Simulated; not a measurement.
# ErAuO3: from a guess to a relaxed structure, part 4 of 4

Where does this trial cell of ErAuO3 go when cell and atoms are let free?

DFT PBE, scalar-relativistic, plane waves, PAW; 4f electrons in the core of a trivalent norm-conserving potential.

**8. Results**

This closing draws on all 4 parts. Changes of volume or cell count from the first structure of part 1.

```
                                                              quantity                                                                      value
                                symmetry at the end (tolerance 0.05 Å)                                               space group P4/mmm (No. 123)
                                                     conventional cell  a = 4.202 Å, b = 4.202 Å, c = 5.477 Å, α = 90.00°, β = 90.00°, γ = 90.00°
                                                                volume                                                              19.34 Å³/atom
energy over the elements (uncorrected; H, N, O, F and Cl as molecules)                                                              +0.73 eV/atom
                                                       gap on the mesh                                                               none (metal)
```

What this shows: The space group P4/mmm (No. 123) is kept, and the volume per atom grows by 11.9 % from the first guess. The formation energy is positive, so the separate elements lie lower. No finished test with a distortion of lower symmetry is shown, so the end may be a saddle point. The runs treat Au, Er without spin-orbit coupling. The lanthanide's 4f electrons sit in the core of its potential, so it is trivalent by construction and shows no f bands or moments. Other magnetic orders were not searched.

Time and hardware: 6 of the runs behind this (inputs of 5 atoms) took 9.5 s to 3.4 min of wall time each (median 39 s), on one thread of Arm Neoverse V1. For example: PBE single point (3 runs), 9.5 to 34 s each; PBE cell relaxation (2 runs), 44 s to 3.4 min each. Launch command: `dft run input.yaml --threads 1 --pin off --max-ram 2560MiB --backend cpu --events-out ev --progress --plain --runs-dir out`. This isn't a like-for-like benchmark. The hosts were shared with other jobs. The program was a development build.
